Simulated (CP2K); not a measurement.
# SiF3 (SMILES F[Si](F)F): UBLYP/TZVP-GTH (core potential, ngrids 4, resp radii UFF)

Aim: the vertical doublet–quartet gap of SiF3 at UBLYP/TZVP-GTH (core potential, ngrids 4, resp radii UFF), from 2 runs. 

The calculation is run with CP2K 2026.2.

### 1 The system as given

SiF3: 4 atoms, total charge 0, spin state doublet. As SMILES, `F[Si](F)F`. Geometry: relaxed at PBE0-D4/def2-TZVP.

Bond lengths: F1–Si2 1.581 Å, Si2–F3 1.581 Å, Si2–F4 1.581 Å. Angles: F1–Si2–F3 107.9°, F1–Si2–F4 107.9°, F3–Si2–F4 107.9°.

### 2 Energy and one-electron properties at UBLYP/TZVP-GTH (core potential, ngrids 4, resp radii UFF)

The input, molecule.xyz:

```xyz
4

F      0.784850    -0.507040     1.151700
Si    -0.282750     0.213060     0.234280
F     -0.994260    -0.892250    -0.644340
F      0.492160     1.186230    -0.741640
```

The input, gas.inp:

```
&global
 project gas
 run_type ENERGY_FORCE
 print_level MEDIUM
&end global

&force_eval
 method Quickstep
 &dft
  basis_set_file_name GTH_BASIS_SETS
  potential_file_name GTH_POTENTIALS
  multiplicity 2
  spin_polarized T
  ! Quickstep
  &qs
   method GPW
   eps_default 1.0E-10
  &end qs
  &mgrid
   cutoff 350
   rel_cutoff 60
   ngrids 4
  &end mgrid
  &poisson
   periodic NONE
   poisson_solver MULTIPOLE
  &end poisson
  &scf
   scf_guess ATOMIC
   eps_scf 1.0E-06
   max_scf 40
   &ot
    minimizer DIIS
    preconditioner FULL_ALL
   &end ot
   &outer_scf
    eps_scf 1.0E-06
    max_scf 2
   &end outer_scf
  &end scf
  ! exchange and correlation
  &xc
   &xc_functional
    &gga_x_b88
    &end gga_x_b88
    &gga_c_lyp
    &end gga_c_lyp
   &end xc_functional
  &end xc
  ! extra output
  &print
   &moments
    periodic F
    reference COM
    max_moment 1
   &end moments
   &mo_cubes
    nlumo 2
    nhomo -1
    write_cube F
   &end mo_cubes
   &hirshfeld ON
    shape_function DENSITY
   &end hirshfeld
   &overlap_condition ON
   &end overlap_condition
   &kinetic_energy ON
   &end kinetic_energy
  &end print
 &end dft
 ! structure
 &subsys
  &cell
   abc 8.8 9.1 8.9
   periodic NONE
  &end cell
  &topology
   coord_file_name molecule.xyz
   coord_file_format XYZ
   &center_coordinates
   &end center_coordinates
  &end topology
  &kind F
   basis_set TZVP-GTH-q7
   potential GTH-BLYP-q7
  &end kind
  &kind Si
   basis_set TZVP-GTH-q4
   potential GTH-BLYP-q4
  &end kind
 &end subsys
 &properties
  &resp
   stride 2
   &sphere_sampling
    auto_vdw_radii_table UFF
    auto_rmin_scale 1.0
    auto_rmax_scale 2.0
   &end sphere_sampling
  &end resp
 &end properties
 &print
  &forces ON
  &end forces
 &end print
&end force_eval
```

On the command line:

```console
$ OMP_NUM_THREADS=1 cp2k.psmp -i gas.inp > gas.out 2>&1
```

Output:

```text
CP2K| version string:                                       CP2K version 2026.2
[...]
 GLOBAL| Method name                                                        CP2K
[...]
 GLOBAL| Run type                                                   ENERGY_FORCE
[...]
 DFT| Spin unrestricted (spin-polarized) Kohn-Sham calculation               UKS
 DFT| Multiplicity                                                             2
[...]
 DFT| Charge                                                                   0
[...]
 FUNCTIONAL| GGA_X_B88:
[...]
 FUNCTIONAL| GGA_C_LYP:
[...]
 QS| Method:                                                                 GPW
[...]
 QS| Density cutoff [a.u.]:                                                175.0
[...]
 QS| Relative density cutoff [a.u.]:                                        30.0
[...]
                             - Atoms:                                          4
[...]
                             - Spherical basis functions:                     68
[...]
 Number of electrons:                                                         13
[...]
     1 OT DIIS     0.15E+00    1.2     0.08053073       -75.3488034727 -7.53E+01
[...]
    21 OT DIIS     0.15E+00    1.3     0.00000078       -76.7154028616 -5.69E-10
  *** SCF run converged in    21 steps ***
[...]
  Overlap energy of the core charge distribution:               0.00000002843890
  Self energy of the core charge distribution:               -204.17824702000618
  Core Hamiltonian energy:                                     57.03374675683030
  Hartree energy:                                              85.68489669714620
  Exchange-correlation energy:                                -15.25579932396636
  Total energy:                                               -76.71540286155715
[...]
                     Mulliken Population Analysis
 #  Atom  Element  Kind  Atomic population (alpha,beta) Net charge  Spin moment
       1     F        1         3.615224     3.573465    -0.188689     0.041758
       2     Si       2         2.156092     1.280321     0.563587     0.875770
       3     F        1         3.613754     3.572731    -0.186485     0.041023
       4     F        1         3.614931     3.573482    -0.188413     0.041448
 # Total charge and spin       13.000000    12.000000     0.000000     1.000000
[...]
  Dipole moment [Debye]
    X= -0.8502765E+00 Y=  0.6446911E+00 Z=  0.7071582E+00  Total=      1.2801053
[...]
 HOMO - LUMO gap [eV] :    5.708119
[...]
 ENERGY| Total FORCE_EVAL ( QS ) energy [hartree]            -76.715402861761547
 FORCES| Atomic forces [hartree/bohr]
 FORCES|   Atom     x               y               z               |f|
 FORCES|      1  6.76955066E-02  2.14297869E-02  1.93308811E-02   7.35907626E-02
 FORCES|      2 -2.76138054E-02  2.02909497E-02  2.21543857E-02   4.08051675E-02
 FORCES|      3 -6.95584367E-02 -4.25510654E-02 -4.06939836E-02   9.11316059E-02
 FORCES|      4 -3.59603501E-02  4.01833753E-02 -2.03231899E-02   5.76270985E-02
 FORCES| Sum    -6.54370857E-02  3.93530466E-02 -1.95319066E-02
 FORCES| Total atomic force                                       7.88173194E-02
[...]
```

Run time: 30 s. Hardware: 1 thread of Arm Neoverse V2, shared host; peak memory 0.67 GiB.

Atomic charges (e):

```csv
atom,Mulliken,Hirshfeld,ESP
F1,-0.189,-0.180,-0.154
Si2,+0.564,+0.541,+0.462
F3,-0.186,-0.180,-0.154
F4,-0.188,-0.180,-0.153
```

### 3 The quartet

molecule.xyz is that of step 2.

The input, qs.inp:

```
&GLOBAL
   PROJECT_NAME qs
   RUN_TYPE ENERGY_FORCE
   PRINT_LEVEL MEDIUM
&END
&FORCE_EVAL
   METHOD QS
   &DFT
      BASIS_SET_FILE_NAME GTH_BASIS_SETS
      POTENTIAL_FILE_NAME GTH_POTENTIALS
      MULTIPLICITY 4
      UKS T
      &QS
         METHOD GPW
         EPS_DEFAULT 1.0E-10
      &END
      ! plane-wave cutoff in Ry
      &MGRID
         CUTOFF 350
         REL_CUTOFF 60
         NGRIDS 4
      &END
      ! no periodic images
      &POISSON
         PERIODIC NONE
         POISSON_SOLVER MULTIPOLE
      &END
      ! SCF settings
      &SCF
         SCF_GUESS ATOMIC
         EPS_SCF 1.0E-06
         MAX_SCF 40
         &OT
            MINIMIZER DIIS
            PRECONDITIONER FULL_ALL
         &END
         &OUTER_SCF
            EPS_SCF 1.0E-06
            MAX_SCF 2
         &END
      &END
      &XC
         &XC_FUNCTIONAL
            &GGA_X_B88
            &END
            &GGA_C_LYP
            &END
         &END
      &END
      ! extra output
      &PRINT
         &MOMENTS
            PERIODIC F
            REFERENCE COM
            MAX_MOMENT 1
         &END
         &MO_CUBES
            NLUMO 2
            NHOMO -1
            WRITE_CUBE F
         &END
         &HIRSHFELD ON
            SHAPE_FUNCTION DENSITY
         &END
         &OVERLAP_CONDITION ON
         &END
         &KINETIC_ENERGY ON
         &END
      &END
   &END
   ! structure
   &SUBSYS
      ! box in angstrom
      &CELL
         ABC 8.8 9.1 8.9
         PERIODIC NONE
      &END
      &TOPOLOGY
         COORD_FILE_NAME molecule.xyz
         COORD_FILE_FORMAT XYZ
         &CENTER_COORDINATES
         &END
      &END
      &KIND F
         BASIS_SET TZVP-GTH-q7
         POTENTIAL GTH-BLYP-q7
      &END
      &KIND Si
         BASIS_SET TZVP-GTH-q4
         POTENTIAL GTH-BLYP-q4
      &END
   &END
   &PROPERTIES
      &RESP
         STRIDE 2
         &SPHERE_SAMPLING
            AUTO_VDW_RADII_TABLE UFF
            AUTO_RMIN_SCALE 1.0
            AUTO_RMAX_SCALE 2.0
         &END
      &END
   &END
   ! extra output
   &PRINT
      &FORCES ON
      &END
   &END
&END
```

On the command line:

```console
$ OMP_NUM_THREADS=1 cp2k.psmp qs.inp > qs.out
```

Output, shortened:

```text
CP2K| version string:                                       CP2K version 2026.2
[...]
 GLOBAL| Method name                                                        CP2K
[...]
 GLOBAL| Run type                                                   ENERGY_FORCE
[...]
 DFT| Spin unrestricted (spin-polarized) Kohn-Sham calculation               UKS
 DFT| Multiplicity                                                             4
[...]
 DFT| Charge                                                                   0
[...]
 FUNCTIONAL| GGA_X_B88:
[...]
 FUNCTIONAL| GGA_C_LYP:
[...]
 QS| Method:                                                                 GPW
[...]
 QS| Density cutoff [a.u.]:                                                175.0
[...]
 QS| Relative density cutoff [a.u.]:                                        30.0
[...]
                             - Atoms:                                          4
[...]
                             - Spherical basis functions:                     68
[...]
 Number of electrons:                                                         14
[...]
     1 OT DIIS     0.15E+00    1.2     0.08220845       -74.9254058007 -7.49E+01
[...]
    34 OT DIIS     0.15E+00    1.3     0.00000077       -76.3383098448 -2.28E-09
  *** SCF run converged in    34 steps ***
[...]
  Overlap energy of the core charge distribution:               0.00000002843890
  Self energy of the core charge distribution:               -204.17824702000618
  Core Hamiltonian energy:                                     56.92066292720760
  Hartree energy:                                              85.99082846436691
  Exchange-correlation energy:                                -15.07155424479789
  Total energy:                                               -76.33830984479064
[...]
                     Mulliken Population Analysis
 #  Atom  Element  Kind  Atomic population (alpha,beta) Net charge  Spin moment
       1     F        1         3.564711     3.235869     0.199420     0.328842
       2     Si       2         3.147322     1.138899    -0.286221     2.008423
       3     F        1         3.643862     3.304448     0.051690     0.339414
       4     F        1         3.644106     3.320784     0.035110     0.323322
[...]
  Dipole moment [Debye]
    X= -0.1731551E+00 Y=  0.8460006E+00 Z= -0.1337386E+01  Total=      1.5919491
[...]
 HOMO - LUMO gap [eV] :    0.634562
[...]
 ENERGY| Total FORCE_EVAL ( QS ) energy [hartree]            -76.338309845298227
[...]
```

Wall time 99 s (1 thread of Arm Neoverse V2, shared host); peak memory 0.67 GiB.

Atomic charges (e):

```csv
atom,Mulliken,Hirshfeld,ESP
F1,+0.199,-0.090,-0.107
Si2,-0.286,+0.157,+0.067
F3,+0.052,-0.030,-0.009
F4,+0.035,-0.037,+0.049
```

### 4 Results

At UBLYP/TZVP-GTH (core potential, ngrids 4, resp radii UFF):

```
                                        quantity         value
                           doublet: total energy  -76.71540 Eh
                          doublet: dipole moment        1.28 D
     doublet: HOMO energy (highest over α and β)      -6.59 eV
      doublet: LUMO energy (lowest over α and β)      -4.52 eV
                                   doublet: ⟨S²⟩         0.751
                           quartet: total energy  -76.33831 Eh
                          quartet: dipole moment        1.59 D
     quartet: HOMO energy (highest over α and β)      -1.21 eV
                                   quartet: ⟨S²⟩         3.754
vertical energy of the quartet above the doublet     10.261 eV
```

In words: At this shape the quartet lies 10.26 eV (990 kJ/mol) above the doublet.
